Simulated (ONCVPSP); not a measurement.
**Pseudopotential generation for cobalt: ONCV, PBE**

Aim: build the potential from the settings below, then test how well it stands in for the atom: other configurations, scattering, ghost states and the plane-wave cutoff that it needs.

Program: ONCVPSP 4.0.1.1 (patched build). Reference atom: PBE, scalar-relativistic, spherical and spin-unpolarised. All values are calculated.

**1. Settings**

The settings as typed:

```json
{"element": "cobalt (Co, Z = 27)", "type": "optimised norm-conserving Vanderbilt (ONCV)", "frozen core": "[Ar]", "valence charge": "9", "reference configuration": "3d7 4s2", "partial waves": "4s: rc 2.10 bohr, ncon 4, nbas 7, qcut 3.1 1/bohr, 2 projectors, debl 1.6 Ha; p scattering state at 0.03 Ha: rc 1.95 bohr, ncon 3, nbas 7, qcut 3.8 1/bohr, 2 projectors, debl 3.8 Ha; 3d: rc 0.90 bohr, ncon 3, nbas 7, qcut 13.6 1/bohr, 2 projectors, debl 2.2 Ha", "local potential": "polynomial inside 0.60 bohr (lpopt 3, dvloc0 0 Ha)", "core correction": "Teter function, fcfact 3, rcfact 1.45"}
```

The nodes and maxima of the atom's own shells, from an earlier all-electron run, set the scale for the radii.

All-electron outer shells of the reference configuration (PBE, scalar-relativistic, ld1.x):

| shell | level (eV) | outermost node (bohr) | outermost maximum (bohr) |
| --- | --- | --- | --- |
| 3p | -65.64 | 0.28 | 0.68 |
| 3d | -8.20 | – | 0.66 |
| 4s | -5.47 | 0.96 | 2.32 |
| 4p | -1.28 | 1.05 | 3.25 |

**2. Generation**

Co.dat reads:

```
# ATOM AND REFERENCE CONFIGURATION
# atsym  z   nc   nv     iexc    psfile
  Co 27.00    5    2        4      upf
#
#   n    l    f
    1    0    2.00
    2    0    2.00
    2    1    6.00
    3    0    2.00
    3    1    6.00
    3    2    7.00
    4    0    2.00
#
# PSEUDOPOTENTIAL AND OPTIMIZATION
# lmax
    2
#
#   l,   rc,      ep,       ncon, nbas, qcut
    0    2.10    0.00    4    7    3.10
    1    1.95    0.03    3    7    3.80
    2    0.90    0.00    3    7   13.60
#
# LOCAL POTENTIAL
# lloc, lpopt,  rc(5),   dvloc0
    4    3    0.60    0.00
#
# VANDERBILT-KLEINMAN-BYLANDER PROJECTORs
# l, nproj, debl
    0    2    1.60
    1    2    3.80
    2    2    2.20
#
# MODEL CORE CHARGE
# icmod, fcfact, rcfact
    3    3.00    1.45
#
# LOG DERIVATIVE ANALYSIS
# epsh1, epsh2, depsh
   -2.00    5.00    0.02
#
# OUTPUT GRID
# rlmax, drl
    6.00    0.01
#
# TEST CONFIGURATIONS
# ncnf
    4
# nvcnf
#   n    l    f
    2
    3    2    7.00
    4    0    1.00
#
    2
    3    2    7.00
    4    0    0.00
#
    2
    3    2    6.00
    4    0    0.00
#
    2
    3    2    5.00
    4    0    0.00
#
```

The run is started by

```bash
$ oncvpsp.x < Co.dat > Co.out
```

Output in Co.out (without the consistency checks and plot data):

```text
ONCVPSP  (Optimized Norm-Conservinng Vanderbilt PSeudopotential)
scalar-relativistic version 4.0.1.1, modified

#   n    l    f        energy (Ha)
    1    0    2.00    -2.7904129E+02
    2    0    2.00    -3.3037771E+01
    2    1    6.00    -2.8294827E+01
    3    0    2.00    -3.7633027E+00
    3    1    6.00    -2.4121014E+00
    3    2    7.00    -3.0149814E-01
    4    0    2.00    -2.0102196E-01

Reference configufation results
  iterations    28
  all-electron total energy (Ha)   -1.39314596D+03

Begin loop to  construct optimized pseudo wave functions
and semi-local pseudopoentials for all angular momenta

   Wellstate for l =  0  n =  6
     eigenvalue =   1.3990
     asymptotic potential =   1.8990
     half-point radius =  5.0126

Calculating optimized projector #   1

 for l=   0

    Fraction of norm inside rc  0.260322
    Optimizing pswf for qcut=   3.10 a_B^-1,  ecut=   4.82 Ha
    Residual kinetic energy error=  9.00D-04 Ha

    Energy error per electron        Cutoff
         Ha          eV             Ha
         0.01000     0.27211        2.85
         0.00100     0.02721        4.84
         0.00010     0.00272       16.88
         0.00001     0.00027       24.93

Calculating optimized projector #   2

 for l=   0

    Fraction of norm inside rc  0.125432
    Optimizing pswf for qcut=   3.10 a_B^-1,  ecut=   4.82 Ha
    Residual kinetic energy error=  5.06D-03 Ha

    Energy error per electron        Cutoff
         Ha          eV             Ha
         0.01000     0.27211        4.38
         0.00100     0.02721        9.41
         0.00010     0.00272       33.32
         0.00001     0.00027       41.03

   Wellstate for l =  1  n =  4
     eigenvalue =   0.0300
     asymptotic potential =   0.5300
     half-point radius =  5.3012

   Wellstate for l =  1  n =  6
     eigenvalue =   3.8300
     asymptotic potential =   4.3300
     half-point radius =  3.2892

Calculating optimized projector #   1

 for l=   1

    Fraction of norm inside rc  0.127555
    Optimizing pswf for qcut=   3.81 a_B^-1,  ecut=   7.24 Ha
    Residual kinetic energy error=  6.06D-05 Ha

    Energy error per electron        Cutoff
         Ha          eV             Ha
         0.01000     0.27211        1.02
         0.00100     0.02721        3.53
         0.00010     0.00272        5.93
         0.00001     0.00027       44.13

Calculating optimized projector #   2

 for l=   1

    Fraction of norm inside rc  0.141139
    Optimizing pswf for qcut=   3.81 a_B^-1,  ecut=   7.24 Ha
    Residual kinetic energy error=  4.11D-02 Ha

    Energy error per electron        Cutoff
         Ha          eV             Ha
         0.01000     0.27211       10.96
         0.00100     0.02721       39.88
         0.00010     0.00272       80.34

   Wellstate for l =  2  n =  4
     eigenvalue =   1.8985
     asymptotic potential =   2.3985
     half-point radius =  2.1168

Calculating optimized projector #   1

 for l=   2

    Fraction of norm inside rc  0.487729
    Optimizing pswf for qcut=  13.59 a_B^-1,  ecut=  92.30 Ha
    Residual kinetic energy error=  2.32D-04 Ha

    Energy error per electron        Cutoff
         Ha          eV             Ha
         0.01000     0.27211       70.73
         0.00100     0.02721       83.71
         0.00010     0.00272      154.90
         0.00001     0.00027      352.44

Calculating optimized projector #   2

 for l=   2

    Fraction of norm inside rc  0.129308
    Optimizing pswf for qcut=  13.59 a_B^-1,  ecut=  92.30 Ha
    Residual kinetic energy error=  2.29D-04 Ha

    Energy error per electron        Cutoff
         Ha          eV             Ha
         0.01000     0.27211       69.56
         0.00100     0.02721       84.45
         0.00010     0.00272      101.52
         0.00001     0.00027      208.21

Construct Vanderbilt / Kleinmman-Bylander projectors

B matrix Hermiticity error, ll=   0
   1   2   -5.7983E-05

  Orthonormal projector coefficients  1.0115E+01  7.7897E-01

B matrix Hermiticity error, ll=   1
   1   2   -1.4854E-04

  Orthonormal projector coefficients  8.1051E+00  8.0662E-01

B matrix Hermiticity error, ll=   2
   1   2    3.3521E-04

  Orthonormal projector coefficients -9.8966E+00 -3.5277E+00

Model core correction analysis
  based on d2Exc/dn_idn_j

d2excae - all-electron derivatives

   -2.608453D-02   -6.826850D-03
   -6.825291D-03   -3.164991D-02

d2excps - pseudofunction derivatives with no core correction

   -4.797356D-02   -7.473501D-03
   -7.471417D-03   -3.278868D-02

rms 2nd derivative error    1.096884E-02

rmatch, rhocmatch    1.1505    3.1194

Teter function model core charge with specified parameters

d2excps - pseudofunction derivatives with core correction

   -3.827277D-02   -6.794370D-03
   -6.792974D-03   -3.174047D-02

rms 2nd derivative error    6.094328E-03

Pseudoatom total energy  -29.036891

Diagnostic tests using Vanderbilt-Kleinman-Bylander pseudopotentials
  1 or more projectors used as specified by nproj input data

   l    rcore       rmatch      e in        delta e   norm test  slope test

   0   2.1051193   2.1690353  -0.2010220  -0.0000005   1.0000171   1.0000050
   0   2.1051193   2.1690353   1.3989780   0.0000006   1.0001607   1.0001607

   1   1.9593001   2.0187887   0.0300000  -0.0001698   1.0000553   1.0000553
   1   1.9593001   2.0187887   3.8300000  -0.0003850   1.0004576   1.0004576

   2   0.9002507   0.9275842  -0.3014981  -0.0001282   1.0000715   0.9997422
   2   0.9002507   0.9275842   1.8985019  -0.0001055   1.0003426   1.0003426

 Testing for bound ghosts
   n   l    E NL Schr. Eq   E Basis Diag.   E Cutoff

       0                       -9.488329     42.02  WARNING - GHOST(-)
   1   0       -0.201022       -0.192189     42.02

   2   1       -0.046966        0.010013     57.12

   3   2       -0.301626       -0.258196    317.68

 Testing for highly-localized positive-energy ghosts
       l    <radius>/rc     E Basis Diag.   E Cutoff

       0        0.976459        4.541167     42.02  WARNING - GHOST(+)

       1        0.283924        0.237893     57.12  WARNING - GHOST(+)

Test configuration 0

   n   l     f        eae           eps        diff
   1   0  2.0000 -279.04129361
   2   0  2.0000  -33.03777093
   2   1  6.0000  -28.29482653
   3   0  2.0000   -3.76330270
   3   1  6.0000   -2.41210144
   3   2  7.0000   -0.30149814   -0.30162635   -1.28D-04
   4   0  2.0000   -0.20102196   -0.20102243   -4.64D-07

    Total energies and differences
      AE_ref= -1.39314596D+03  AE_tst= -1.39314596D+03  dif=  0.00D+00
      PS_ref= -2.90368907D+01  PS_tst= -2.90368907D+01  dif= -7.11D-15
      PSP excitation error=  7.11D-15

Test configuration 1

   n   l     f        eae           eps        diff
   1   0  2.0000 -279.36759378
   2   0  2.0000  -33.35691557
   2   1  6.0000  -28.61456758
   3   0  2.0000   -4.08745788
   3   1  6.0000   -2.73676600
   3   2  7.0000   -0.62324404   -0.62130082    1.94D-03
   4   0  1.0000   -0.46903058   -0.46981225   -7.82D-04

    Total energies and differences
      AE_ref= -1.39314596D+03  AE_tst= -1.39281409D+03  dif=  3.32D-01
      PS_ref= -2.90368907D+01  PS_tst= -2.87046762D+01  dif=  3.32D-01
      PSP excitation error= -3.47D-04

Test configuration 2

   n   l     f        eae           eps        diff
   1   0  2.0000 -279.74961545
   2   0  2.0000  -33.72818336
   2   1  6.0000  -28.98672406
   3   0  2.0000   -4.46431717
   3   1  6.0000   -3.11384592
   3   2  7.0000   -0.99457889   -0.99029449    4.28D-03

    Total energies and differences
      AE_ref= -1.39314596D+03  AE_tst= -1.39219723D+03  dif=  9.49D-01
      PS_ref= -2.90368907D+01  PS_tst= -2.80860390D+01  dif=  9.51D-01
      PSP excitation error= -2.13D-03

Test configuration 3

   n   l     f        eae           eps        diff
   1   0  2.0000 -280.48161099
   2   0  2.0000  -34.48219464
   2   1  6.0000  -29.73874515
   3   0  2.0000   -5.17238321
   3   1  6.0000   -3.81319088
   3   2  6.0000   -1.65982375   -1.67142628   -1.16D-02

    Total energies and differences
      AE_ref= -1.39314596D+03  AE_tst= -1.39087905D+03  dif=  2.27D+00
      PS_ref= -2.90368907D+01  PS_tst= -2.67655584D+01  dif=  2.27D+00
      PSP excitation error= -4.42D-03

Test configuration 4

   n   l     f        eae           eps        diff
   1   0  2.0000 -281.33817360
   2   0  2.0000  -35.36753926
   2   1  6.0000  -30.62191836
   3   0  2.0000   -5.97698123
   3   1  6.0000   -4.60705332
   3   2  5.0000   -2.42381713   -2.46879556   -4.50D-02

    Total energies and differences
      AE_ref= -1.39314596D+03  AE_tst= -1.38884491D+03  dif=  4.30D+00
      PS_ref= -2.90368907D+01  PS_tst= -2.47044879D+01  dif=  4.33D+00
      PSP excitation error= -3.14D-02
```

Run time: 4.7 s. Hardware: 1 thread of Neoverse-N1, shared host.

All-electron and pseudo partial waves u(r) = r·R(r), from the program's wave files:

| r (bohr) | 4s AE | 4s PS | 3d AE | 3d PS |
| --- | --- | --- | --- | --- |
| 0.105 | 0.0876 | 0.0061 | 0.0908 | 0.0270 |
| 0.210 | 0.1458 | 0.0141 | 0.3468 | 0.1830 |
| 0.315 | -0.0182 | 0.0256 | 0.6086 | 0.4721 |
| 0.420 | -0.1819 | 0.0417 | 0.7985 | 0.7741 |
| 0.525 | -0.2643 | 0.0626 | 0.9077 | 0.9639 |
| 0.630 | -0.2649 | 0.0884 | 0.9501 | 1.0121 |
| 0.735 | -0.2076 | 0.1190 | 0.9457 | 0.9722 |
| 0.840 | -0.1177 | 0.1544 | 0.9124 | 0.9144 |
| 0.945 | -0.0139 | 0.1944 | 0.8633 | 0.8632 |
| 1.050 | 0.0915 | 0.2390 | 0.8067 | 0.8066 |
| 1.155 | 0.1912 | 0.2876 | 0.7477 | 0.7476 |
| 1.260 | 0.2815 | 0.3390 | 0.6894 | 0.6894 |
| 1.365 | 0.3605 | 0.3914 | 0.6336 | 0.6335 |
| 1.470 | 0.4279 | 0.4425 | 0.5811 | 0.5810 |
| 1.575 | 0.4840 | 0.4899 | 0.5323 | 0.5323 |
| 1.680 | 0.5296 | 0.5315 | 0.4874 | 0.4873 |
| 1.785 | 0.5657 | 0.5662 | 0.4461 | 0.4460 |
| 1.890 | 0.5933 | 0.5933 | 0.4083 | 0.4082 |
| 1.995 | 0.6133 | 0.6133 | 0.3739 | 0.3738 |
| 2.100 | 0.6267 | 0.6267 | 0.3424 | 0.3423 |
| 2.205 | 0.6343 | 0.6343 | 0.3137 | 0.3136 |
| 2.310 | 0.6369 | 0.6369 | 0.2875 | 0.2874 |
| 2.415 | 0.6353 | 0.6352 | 0.2635 | 0.2634 |
| 2.520 | 0.6299 | 0.6299 | 0.2416 | 0.2415 |
| 2.625 | 0.6215 | 0.6215 | 0.2216 | 0.2215 |
| 2.730 | 0.6105 | 0.6105 | 0.2032 | 0.2032 |

Densities times 4π (e/bohr³); a dash where the program caps the true core:

```
r (bohr)  pseudo valence  true core  model core
   0.105          0.4686          –       9.241
   0.315           15.74          –       8.358
   0.525           23.63      38.66       6.822
   0.735           12.31      21.39       5.005
   0.945           5.927      8.649       3.277
   1.155           3.057       3.05       1.895
   1.365           1.673      1.025      0.9524
   1.575          0.9931     0.3402      0.4052
   1.785          0.6382     0.1131      0.1395
   1.995          0.4347    0.03792     0.03573
   2.205          0.3071    0.01286    0.005499
   2.415          0.2217   0.004407   0.0001807
   2.625           0.162   0.001526   0.0001101
```

**3. The configuration tests of the same run**

The tests as a table, with energies relative to 3d7 4s2.

| valence configuration | charge | ΔE all-electron (eV) | error AE − PS (meV) |
| --- | --- | --- | --- |
| 3d7 4s1 | +1 | 9.031 | -9.4 |
| 3d7 4s0 | +2 | 25.816 | -58 |
| 3d6 4s0 | +3 | 61.686 | -120 |
| 3d5 4s0 | +4 | 117.036 | -854 |

**4. Logarithmic derivatives**

Taken from the files of the generation run. The phase is arctan(r·R′/R) of the radial function R, unwrapped, with energies in Ha. A pole is an energy at which the radial function vanishes at the test radius. The pseudo phase is shifted by a multiple of π to meet the all-electron one at the reference energy. Levels narrower than the energy grid can be missing from the poles. The last column is the largest difference on the grid between −0.5 and +0.5 Ha.

| channel | radius (bohr) | reference (Ha) | poles AE | poles PS | window around the reference with phases within 0.05 rad (Ha) | largest difference near zero (rad) |
| --- | --- | --- | --- | --- | --- | --- |
| s | 2.13 | -0.20 | 1.65 | 1.65, 4.64 | below 3.1 | 0.000 |
| p | 1.98 | 0.03 | 2.91 | 0.23, 2.90 | -1.7 to 0.2 | 3.111 |
| d | 0.91 | -0.30 | 3.30 | 3.30 | the whole range | 0.000 |

Phases (rad) along the scan:

```
E (Ha)    p AE    p PS    s AE    s PS
 -1.98   1.305   1.232   1.198   1.194
 -1.62   1.228   1.185   1.121   1.118
 -1.26   1.149   1.119   0.991   0.988
 -0.90   1.039   1.016   0.734   0.732
 -0.54   0.855   0.839   0.153   0.153
 -0.18   0.501   0.495  -0.662  -0.663
  0.18  -0.137  -0.159  -1.114  -1.114
  0.54  -0.760  -3.885  -1.320  -1.321
  0.90  -1.099  -4.235  -1.434  -1.434
  1.26  -1.276  -4.417  -1.509  -1.509
  1.62  -1.381  -4.524  -1.566  -1.566
  1.98  -1.453  -4.596  -1.616  -1.616
  2.34  -1.506  -4.649  -1.665  -1.667
  2.70  -1.549  -4.692  -1.721  -1.730
  3.06  -1.587  -4.729  -1.795  -1.831
  3.42  -1.623  -4.765  -1.914  -2.087
  3.78  -1.661  -4.803  -2.161  -3.517
  4.14  -1.706  -4.848  -2.848  -4.462
  4.50  -1.762  -4.907  -3.854  -4.665
  4.86  -1.844  -5.002  -4.264  -4.784
```

**5. Convergence and ghost test**

Read off the output, the cutoffs (Ha) at which the residual kinetic energy of the hardest occupied pseudo-wave falls to 1 and 0.1 mHa per electron: 84 Ha and 155 Ha.

The program's own ghost test: GHOST(-) flagged for s at -258.2 eV; GHOST(+) flagged for s at 123.6 eV, p at 6.5 eV.

Cutoff (Ha) at which the first wave of each channel reaches a given error (Ha per electron):

```
  error     s     p      d
1.0e-02   2.8   1.0   70.7
3.2e-03   3.8   1.7   77.6
1.0e-03   4.8   3.5   83.7
3.2e-04   8.3   4.8   90.2
1.0e-04  16.9   5.9  154.9
3.2e-05  22.1  27.3  249.1
1.0e-05  24.9  44.1  352.4
```

**6. Summary of results**

| quantity | value |
| --- | --- |
| cutoffs for 1 and 0.1 mHa per electron, occupied waves | 84 Ha and 155 Ha |
| bound ghosts | s at -258.19 eV |
| GHOST(+) flags | s at 124 eV, p at 6 eV |
| largest test error (AE − PS) | -854 meV, for 3d5 4s0 |
| largest phase difference near zero energy, channels read | 3.111 rad |
| rms error of d²Exc/dn², without and with the model core | 10.97 and 6.09 mHa |

In words: It has a bound ghost (s), a state that the atom doesn't have, and that rules the file out. By total energies transferability is poor: the largest error is 854 meV on 117.0 eV, for 3d5 4s0. That test lies far up in energy; among those under 40 eV, nearer to bonding, the largest error is 58 meV. By its cutoff, 84 Ha for the looser tolerance, it is very hard. At the looser tolerance the 3d wave is the slowest; 4s needs 5 Ha. Of the channels read, p scatters worst near zero energy, by up to 3.11 rad. A step near π is an extra or missing state, not a misfit of shape. The pseudo curves have a pole with no partner nearby in the atom's: p at 0.23 Ha. At positive energy that is a spurious or a displaced resonance. The program also flags highly localised states, GHOST(+) (s, p). All of this concerns the isolated atom, not yet a solid.
